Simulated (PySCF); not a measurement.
# C2H5FOSi: core binding energies at several levels of theory

Aim: compute the core binding energies of C2H5FOSi (`CC(=O)[SiH2]F`) at several levels, and see how far they spread and what each costs.

The runs use PySCF 2.14.0, with density-fitted response routines of our own; the level of theory stands in each step. All values are computed, except where a source is named. Atoms are numbered from 0 throughout.

## (1) The starting structure

10 atoms, charge 0, multiplicity 1; geometry from: GFN2-xTB. The atoms were then displaced at random by about 0.01 Å, so the start is not that level's minimum.

Bonds of the start (Å): C0–C1 1.49, C1–O2 1.22, C1–Si3 1.96, Si3–F4 1.61, C0–H5 1.06, C0–H6 1.10, C0–H7 1.11, Si3–H8 1.43, Si3–H9 1.42.

## (2) Geometry optimisation at PBE0-D3(BJ)/def2-SVP

The job: settings as JSON, then the geometry in Å.

```
{"job": {"xc": "PBE0", "basis": "def2-SVP", "d3": "d3bj", "grid": 1, "shake": 0.01, "kind": "geom"}, "charge": 0, "multiplicity": 1}
C     -1.374290     0.137550     0.337350
C     -0.339090    -0.065470    -0.712230
O     -0.619860    -0.191770    -1.892890
Si     1.526820    -0.138710    -0.113630
F      1.430380     0.058950     1.480440
H     -1.346590    -0.632250     1.067200
H     -2.375480     0.192000    -0.115420
H     -1.173920     1.102810     0.847790
H      2.058710    -1.455240    -0.302160
H      2.263750     0.971210    -0.617490
```

Launch:

```sh
> OMP_NUM_THREADS=1 python probes_run.py task.json out
```

One launch serves the whole session: the jobs run in the order shown.

The log of the run:

```text
step   0  E = -543.13895703  max force = 0.035039
step   1  E = -543.14578268  max force = 0.009188
step   2  E = -543.14606935  max force = 0.004782
step   3  E = -543.14617732  max force = 0.003265
step   4  E = -543.14624408  max force = 0.000889
step   5  E = -543.14625163  max force = 0.000369
optimisation converged
```

Run time: 16 s. Hardware: 1 thread of Arm Neoverse V2, shared host; peak memory 0.41 GiB.

Along the way:

| step | energy from step 0 (eV) | largest force component (eV/Å) |
| --- | --- | --- |
| 0 | 0.0000 | 1.8018 |
| 1 | -0.1857 | 0.4725 |
| 2 | -0.1935 | 0.2459 |
| 3 | -0.1965 | 0.1679 |
| 4 | -0.1983 | 0.0457 |
| 5 | -0.1985 | 0.0190 |

Distances of close pairs at the start and the end, largest changes first:

| bond | before (Å) | after (Å) | change (Å) |
| --- | --- | --- | --- |
| Si3–H9 | 1.424 | 1.487 | +0.063 |
| Si3–H8 | 1.432 | 1.488 | +0.055 |
| C0–H5 | 1.061 | 1.103 | +0.041 |
| C1–Si3 | 1.961 | 1.923 | -0.038 |
| Si3–F4 | 1.609 | 1.630 | +0.021 |
| C0–C1 | 1.488 | 1.500 | +0.012 |
| C1–O2 | 1.220 | 1.212 | -0.008 |
| C0–H7 | 1.110 | 1.103 | -0.008 |

The next job starts from the end point, and lists it.

| at the end point | value |
| --- | --- |
| rotational constants (GHz, main isotopes) | 6.681, 2.728, 2.008 |
| dipole moment (D) | 1.17 |

## (3) Core-electron binding energies: SCAN, X2C

The job: settings as JSON, then the geometry in Å.

```
{"job": {"kind": "xps"}, "charge": 0, "multiplicity": 1}
C     -1.483182     0.090024     0.149207
C     -0.238561    -0.061760    -0.673466
O     -0.246818    -0.193275    -1.878570
Si     1.512484    -0.066037     0.121798
F      1.397083     0.158523     1.732371
H     -1.526838    -0.704351     0.912537
H     -2.373704     0.051000    -0.493612
H     -1.451599     1.044564     0.700087
H      2.150665    -1.385170    -0.133968
H      2.308488     1.046435    -0.461084
```

Method: delta-SCF UKS SCAN, pcX-2 on the ionised atom, pcseg-1 elsewhere, spin-free X2C.

The log of the run:

```text
ground state, core basis on atom 0 (C), 130 functions
  cycle   1  E = -544.26776849  |g| = 8.26e-01
  cycle   2  E = -543.51329713  |g| = 2.04e+00
  cycle   3  E = -544.37587540  |g| = 3.49e-01
  cycle   4  E = -544.39907431  |g| = 1.11e-01
  cycle   5  E = -544.40108090  |g| = 3.65e-02
  cycle   6  E = -544.40133448  |g| = 7.63e-03
  cycle   7  E = -544.40134698  |g| = 1.68e-03
  cycle   8  E = -544.40134899  |g| = 4.11e-04
  E(ground) = -544.43458441 Eh
hole in C 1s of atom 0
  cycle   1  E = -533.13744521  |g| = 1.50e+00
  cycle   2  E = -532.30288295  |g| = 1.94e+00
  cycle   3  E = -533.48856627  |g| = 7.08e-01
  cycle   4  E = -533.55761621  |g| = 5.82e-01
  cycle   5  E = -533.69449849  |g| = 5.13e-02
  cycle   6  E = -533.69533382  |g| = 1.81e-02
  cycle   7  E = -533.69540962  |g| = 1.31e-02
  cycle   8  E = -533.69546315  |g| = 3.25e-03
  cycle   9  E = -533.69547052  |g| = 1.06e-03
  cycle  10  E = -533.69547136  |g| = 7.04e-04
  cycle  11  E = -533.69547237  |g| = 1.85e-04
  E(ion) = -533.72807116 Eh   <S^2> = 0.7681   hole on atom = 1.000   binding energy = 291.339 eV
ground state, core basis on atom 1 (C), 130 functions
  cycle   1  E = -544.40803369  |g| = 5.86e-02
  cycle   2  E = -544.40800347  |g| = 2.18e-02
  cycle   3  E = -544.40793897  |g| = 2.85e-02
  cycle   4  E = -544.40809811  |g| = 1.18e-02
  cycle   5  E = -544.40812456  |g| = 8.15e-04
  cycle   6  E = -544.40812457  |g| = 2.35e-04
  E(ground) = -544.44099698 Eh
hole in C 1s of atom 1
  cycle   1  E = -533.06540761  |g| = 1.50e+00
  cycle   2  E = -530.53686918  |g| = 2.45e+00
  cycle   3  E = -533.09918893  |g| = 1.05e+00
  cycle   4  E = -533.42822468  |g| = 7.02e-01
  cycle   5  E = -533.58237997  |g| = 3.32e-01
  cycle   6  E = -533.61977617  |g| = 1.30e-01
  cycle   7  E = -533.62714697  |g| = 2.16e-02
  cycle   8  E = -533.62757060  |g| = 1.28e-02
  cycle   9  E = -533.62779825  |g| = 8.79e-03
  cycle  10  E = -533.62806297  |g| = 6.13e-03
  cycle  11  E = -533.62823222  |g| = 3.29e-03
  cycle  12  E = -533.62823632  |g| = 1.43e-03
  cycle  13  E = -533.62824305  |g| = 6.65e-04
  cycle  14  E = -533.62824407  |g| = 4.65e-04
  E(ion) = -533.66008856 Eh   <S^2> = 0.8596   hole on atom = 1.000   binding energy = 293.363 eV
ground state, core basis on atom 2 (O), 130 functions
  cycle   1  E = -544.42994776  |g| = 9.66e-02
  cycle   2  E = -544.42849967  |g| = 9.34e-02
  cycle   3  E = -544.42868897  |g| = 8.86e-02
  cycle   4  E = -544.43017566  |g| = 7.69e-03
  cycle   5  E = -544.43019168  |g| = 5.10e-04
  cycle   6  E = -544.43018995  |g| = 2.19e-04
  E(ground) = -544.46098791 Eh
hole in O 1s of atom 2
  cycle   1  E = -523.81313543  |g| = 2.22e+00
  cycle   2  E = -522.68006050  |g| = 2.42e+00
  cycle   3  E = -524.39196125  |g| = 7.26e-01
  cycle   4  E = -524.55501061  |g| = 5.09e-01
  cycle   5  E = -524.64665559  |g| = 1.11e-01
  cycle   6  E = -524.65016620  |g| = 5.41e-02
  cycle   7  E = -524.65152747  |g| = 1.09e-02
  cycle   8  E = -524.65157816  |g| = 2.73e-03
  cycle   9  E = -524.65158014  |g| = 1.61e-03
  cycle  10  E = -524.65158258  |g| = 4.25e-04
  E(ion) = -524.68369004 Eh   <S^2> = 0.7666   hole on atom = 1.000   binding energy = 538.168 eV
ground state, core basis on atom 3 (Si), 141 functions
  cycle   1  E = -544.50204011  |g| = 2.96e-01
  cycle   2  E = -544.49705349  |g| = 1.76e-01
  cycle   3  E = -544.48582215  |g| = 2.90e-01
  cycle   4  E = -544.50303740  |g| = 1.84e-02
  cycle   5  E = -544.50307916  |g| = 5.40e-03
  cycle   6  E = -544.50308449  |g| = 1.57e-03
  cycle   7  E = -544.50308677  |g| = 7.37e-04
  cycle   8  E = -544.50308596  |g| = 2.25e-04
  E(ground) = -544.49465215 Eh
hole in Si 1s of atom 3
  cycle   1  E = -475.53050422  |g| = 4.35e+00
  cycle   2  E = -474.72842971  |g| = 2.52e+00
  cycle   3  E = -474.93906727  |g| = 1.73e+00
  cycle   4  E = -476.49980003  |g| = 4.25e-01
  cycle   5  E = -476.51813581  |g| = 3.74e-01
  cycle   6  E = -476.57217293  |g| = 1.18e-01
  cycle   7  E = -476.57807987  |g| = 2.14e-02
  cycle   8  E = -476.57818822  |g| = 1.34e-02
  cycle   9  E = -476.57826549  |g| = 3.51e-03
  cycle  10  E = -476.57826932  |g| = 1.39e-03
  cycle  11  E = -476.57827078  |g| = 1.86e-04
  E(ion) = -476.57886719 Eh   <S^2> = 0.7525   hole on atom = 1.000   binding energy = 1848.083 eV
hole in Si 2p of atom 3
  cycle   1  E = -540.19045525  |g| = 1.23e+00
  cycle   2  E = -539.62705312  |g| = 1.46e+00
  cycle   3  E = -540.17783869  |g| = 8.59e-01
  cycle   4  E = -540.48441424  |g| = 2.08e-01
  cycle   5  E = -540.49606359  |g| = 1.24e-01
  cycle   6  E = -540.50311943  |g| = 3.03e-02
  cycle   7  E = -540.50346458  |g| = 1.30e-02
  cycle   8  E = -540.50351499  |g| = 5.06e-03
  cycle   9  E = -540.50352546  |g| = 9.27e-04
  cycle  10  E = -540.50352680  |g| = 3.58e-04
  E(ion) = -540.50721216 Eh   <S^2> = 0.7514   hole on atom = 1.002   binding energy = 108.504 eV
  2p3/2 = 108.229 eV   2p1/2 = 108.857 eV
ground state, core basis on atom 4 (F), 130 functions
  cycle   1  E = -544.44713675  |g| = 1.23e-01
  cycle   2  E = -544.44656191  |g| = 8.33e-02
  cycle   3  E = -544.44684193  |g| = 7.13e-02
  cycle   4  E = -544.44750291  |g| = 1.53e-02
  cycle   5  E = -544.44754898  |g| = 4.95e-03
  cycle   6  E = -544.44755553  |g| = 3.07e-04
  E(ground) = -544.48314633 Eh
hole in F 1s of atom 4
  cycle   1  E = -518.09787122  |g| = 2.58e+00
  cycle   2  E = -517.46838715  |g| = 2.36e+00
  cycle   3  E = -518.45510946  |g| = 1.07e+00
  cycle   4  E = -518.76023363  |g| = 7.47e-01
  cycle   5  E = -518.97356724  |g| = 1.95e-01
  cycle   6  E = -518.98754649  |g| = 8.08e-02
  cycle   7  E = -518.99139004  |g| = 7.59e-03
  cycle   8  E = -518.99141736  |g| = 3.44e-03
  cycle   9  E = -518.99142388  |g| = 1.27e-03
  cycle  10  E = -518.99142446  |g| = 2.06e-04
  E(ion) = -519.03363464 Eh   <S^2> = 0.7571   hole on atom = 1.000   binding energy = 692.516 eV
```

Run time: 22 s. Hardware: 1 thread of Arm Neoverse V2, shared host; peak memory 0.44 GiB.

The holes in one table. −ε is the ground-state orbital energy:

| hole | stands for | environment | ΔSCF (eV; 2p as the shell's mean) | −ε (eV) | ⟨S²⟩ |
| --- | --- | --- | --- | --- | --- |
| C1s on C0 | C0 | methyl carbon α to a carbonyl | 291.34 | 274.2 | 0.768 |
| C1s on C1 | C1 | carbonyl carbon | 293.36 (doubtful) | 276.3 | 0.860 |
| O1s on O2 | O2 | carbonyl oxygen | 538.17 | 517.0 | 0.767 |
| Si1s on Si3 | Si3 | silicon bonded to C, F, 2 H | 1848.08 | 1794.6 | 0.752 |
| Si2p on Si3 | Si3 | silicon bonded to C, F, 2 H | 108.44 | 97.4 | 0.751 |
| F1s on F4 | F4 | fluorine bonded to Si | 692.52 | 666.6 | 0.757 |

Doubtful: the ion did not converge, its hole moved, or its ⟨S²⟩ is well above 0.75.

With the spin-orbit splitting: Si3 2p3/2 108.23, 2p1/2 108.86 eV. The table gives each 2p level as the mean over the whole 2p shell (two parts 2p3/2, one part 2p1/2), which differs a little from the single hole in the log.

## (4) Core-electron binding energies: B3LYP, X2C

The job, as its differences from that of step 3:

```diff
@@ -1,2 +1,2 @@
-{"job": {"kind": "xps"}, "charge": 0, "multiplicity": 1}
+{"job": {"kind": "xps", "xc": "B3LYP"}, "charge": 0, "multiplicity": 1}
 C     -1.483182     0.090024     0.149207
```

With the program's defaults for keys left out, this is: delta-SCF UKS B3LYP, pcX-2 on the ionised atom, pcseg-1 elsewhere, spin-free X2C.

The log of the run:

```text
ground state, core basis on atom 0 (C), 130 functions
  cycle   1  E = -544.36809305  |g| = 8.80e-01
  cycle   2  E = -543.73823248  |g| = 1.97e+00
  cycle   3  E = -544.50839906  |g| = 2.55e-01
  cycle   4  E = -544.51990743  |g| = 9.97e-02
  cycle   5  E = -544.52155351  |g| = 2.32e-02
  cycle   6  E = -544.52165701  |g| = 5.92e-03
  cycle   7  E = -544.52166618  |g| = 1.08e-03
  cycle   8  E = -544.52166618  |g| = 1.89e-04
  E(ground) = -544.52161642 Eh
hole in C 1s of atom 0
  cycle   1  E = -533.26136429  |g| = 1.51e+00
  cycle   2  E = -532.64276965  |g| = 1.82e+00
  cycle   3  E = -533.69059880  |g| = 5.54e-01
  cycle   4  E = -533.72576484  |g| = 4.71e-01
  cycle   5  E = -533.81051378  |g| = 3.02e-02
  cycle   6  E = -533.81089823  |g| = 9.19e-03
  cycle   7  E = -533.81093935  |g| = 2.89e-03
  cycle   8  E = -533.81094417  |g| = 1.24e-03
  cycle   9  E = -533.81094413  |g| = 7.27e-04
  cycle  10  E = -533.81094430  |g| = 2.38e-04
  E(ion) = -533.81093231 Eh   <S^2> = 0.7599   hole on atom = 1.000   binding energy = 291.453 eV
ground state, core basis on atom 1 (C), 130 functions
  cycle   1  E = -544.52737870  |g| = 4.68e-02
  cycle   2  E = -544.52709553  |g| = 4.55e-02
  cycle   3  E = -544.52733153  |g| = 2.99e-02
  cycle   4  E = -544.52749130  |g| = 6.50e-03
  cycle   5  E = -544.52750191  |g| = 5.00e-04
  E(ground) = -544.52730038 Eh
hole in C 1s of atom 1
  cycle   1  E = -533.18949034  |g| = 1.51e+00
  cycle   2  E = -530.95607119  |g| = 2.33e+00
  cycle   3  E = -533.40030004  |g| = 8.31e-01
  cycle   4  E = -533.60245509  |g| = 6.01e-01
  cycle   5  E = -533.72678126  |g| = 1.96e-01
  cycle   6  E = -533.73905093  |g| = 8.40e-02
  cycle   7  E = -533.74173985  |g| = 1.30e-02
  cycle   8  E = -533.74185133  |g| = 5.55e-03
  cycle   9  E = -533.74190272  |g| = 3.24e-03
  cycle  10  E = -533.74194194  |g| = 2.00e-03
  cycle  11  E = -533.74196150  |g| = 6.18e-04
  cycle  12  E = -533.74196285  |g| = 1.36e-04
  E(ion) = -533.74180723 Eh   <S^2> = 0.7839   hole on atom = 1.000   binding energy = 293.488 eV
ground state, core basis on atom 2 (O), 130 functions
  cycle   1  E = -544.54908948  |g| = 7.55e-02
  cycle   2  E = -544.54768531  |g| = 9.74e-02
  cycle   3  E = -544.54911269  |g| = 4.06e-02
  cycle   4  E = -544.54940767  |g| = 3.58e-03
  cycle   5  E = -544.54941022  |g| = 5.34e-04
  cycle   6  E = -544.54941014  |g| = 2.34e-04
  E(ground) = -544.54932121 Eh
hole in O 1s of atom 2
  cycle   1  E = -523.94408862  |g| = 2.23e+00
  cycle   2  E = -523.35853411  |g| = 2.27e+00
  cycle   3  E = -524.70859050  |g| = 4.01e-01
  cycle   4  E = -524.74278606  |g| = 2.70e-01
  cycle   5  E = -524.77586316  |g| = 5.64e-02
  cycle   6  E = -524.77683042  |g| = 1.82e-02
  cycle   7  E = -524.77695749  |g| = 4.08e-03
  cycle   8  E = -524.77696445  |g| = 9.20e-04
  cycle   9  E = -524.77696545  |g| = 4.15e-04
  E(ion) = -524.77678360 Eh   <S^2> = 0.7591   hole on atom = 1.000   binding energy = 538.038 eV
ground state, core basis on atom 3 (Si), 141 functions
  cycle   1  E = -544.59542782  |g| = 1.70e-01
  cycle   2  E = -544.59482423  |g| = 8.07e-02
  cycle   3  E = -544.59374812  |g| = 1.06e-01
  cycle   4  E = -544.59589429  |g| = 1.46e-02
  cycle   5  E = -544.59592480  |g| = 2.92e-03
  cycle   6  E = -544.59592668  |g| = 3.65e-04
  E(ground) = -544.59591341 Eh
hole in Si 1s of atom 3
  cycle   1  E = -475.66140340  |g| = 4.39e+00
  cycle   2  E = -475.81093161  |g| = 2.13e+00
  cycle   3  E = -476.22170842  |g| = 1.08e+00
  cycle   4  E = -476.59233979  |g| = 5.94e-01
  cycle   5  E = -476.70997622  |g| = 2.03e-01
  cycle   6  E = -476.72525113  |g| = 7.34e-02
  cycle   7  E = -476.72697939  |g| = 1.73e-02
  cycle   8  E = -476.72710589  |g| = 4.93e-03
  cycle   9  E = -476.72711836  |g| = 4.08e-04
  E(ion) = -476.72710808 Eh   <S^2> = 0.7518   hole on atom = 1.000   binding energy = 1846.804 eV
hole in Si 2p of atom 3
  cycle   1  E = -540.29156077  |g| = 1.22e+00
  cycle   2  E = -540.20580722  |g| = 1.10e+00
  cycle   3  E = -540.49173199  |g| = 5.38e-01
  cycle   4  E = -540.59871860  |g| = 1.51e-01
  cycle   5  E = -540.60563768  |g| = 7.20e-02
  cycle   6  E = -540.60753335  |g| = 2.06e-02
  cycle   7  E = -540.60769626  |g| = 4.87e-03
  cycle   8  E = -540.60770778  |g| = 7.75e-04
  cycle   9  E = -540.60770854  |g| = 2.01e-04
  E(ion) = -540.60770407 Eh   <S^2> = 0.7516   hole on atom = 1.002   binding energy = 108.525 eV
  2p3/2 = 108.254 eV   2p1/2 = 108.877 eV
ground state, core basis on atom 4 (F), 130 functions
  cycle   1  E = -544.57403748  |g| = 8.44e-02
  cycle   2  E = -544.57388383  |g| = 4.96e-02
  cycle   3  E = -544.57400887  |g| = 4.11e-02
  cycle   4  E = -544.57424086  |g| = 7.05e-03
  cycle   5  E = -544.57425067  |g| = 2.67e-03
  cycle   6  E = -544.57425115  |g| = 1.46e-04
  E(ground) = -544.57414575 Eh
hole in F 1s of atom 4
  cycle   1  E = -518.23447245  |g| = 2.60e+00
  cycle   2  E = -518.06656881  |g| = 2.19e+00
  cycle   3  E = -518.93745422  |g| = 6.92e-01
  cycle   4  E = -518.90878868  |g| = 7.42e-01
  cycle   5  E = -519.13181389  |g| = 8.47e-02
  cycle   6  E = -519.13406894  |g| = 4.55e-02
  cycle   7  E = -519.13519550  |g| = 3.80e-03
  cycle   8  E = -519.13520469  |g| = 7.87e-04
  cycle   9  E = -519.13520499  |g| = 3.81e-04
  E(ion) = -519.13513077 Eh   <S^2> = 0.7547   hole on atom = 1.000   binding energy = 692.231 eV
```

Run time: 25 s. Hardware: 1 thread of Arm Neoverse V2, shared host; peak memory 0.5 GiB.

Binding energies by hole, beside the orbital energy of the ground state; the difference holds orbital relaxation and, for a density functional, its self-interaction error:

| hole | stands for | environment | ΔSCF (eV; 2p as the shell's mean) | −ε (eV) | ⟨S²⟩ |
| --- | --- | --- | --- | --- | --- |
| C1s on C0 | C0 | methyl carbon α to a carbonyl | 291.45 | 277.5 | 0.760 |
| C1s on C1 | C1 | carbonyl carbon | 293.49 | 279.6 | 0.784 |
| O1s on O2 | O2 | carbonyl oxygen | 538.04 | 521.3 | 0.759 |
| Si1s on Si3 | Si3 | silicon bonded to C, F, 2 H | 1846.80 | 1804.2 | 0.752 |
| Si2p on Si3 | Si3 | silicon bonded to C, F, 2 H | 108.46 | 100.0 | 0.752 |
| F1s on F4 | F4 | fluorine bonded to Si | 692.23 | 672.0 | 0.755 |

With the spin-orbit splitting: Si3 2p3/2 108.25, 2p1/2 108.88 eV. The table gives each 2p level as the mean over the whole 2p shell (two parts 2p3/2, one part 2p1/2), which differs a little from the single hole in the log.

(Continued in part 2 of 4.)
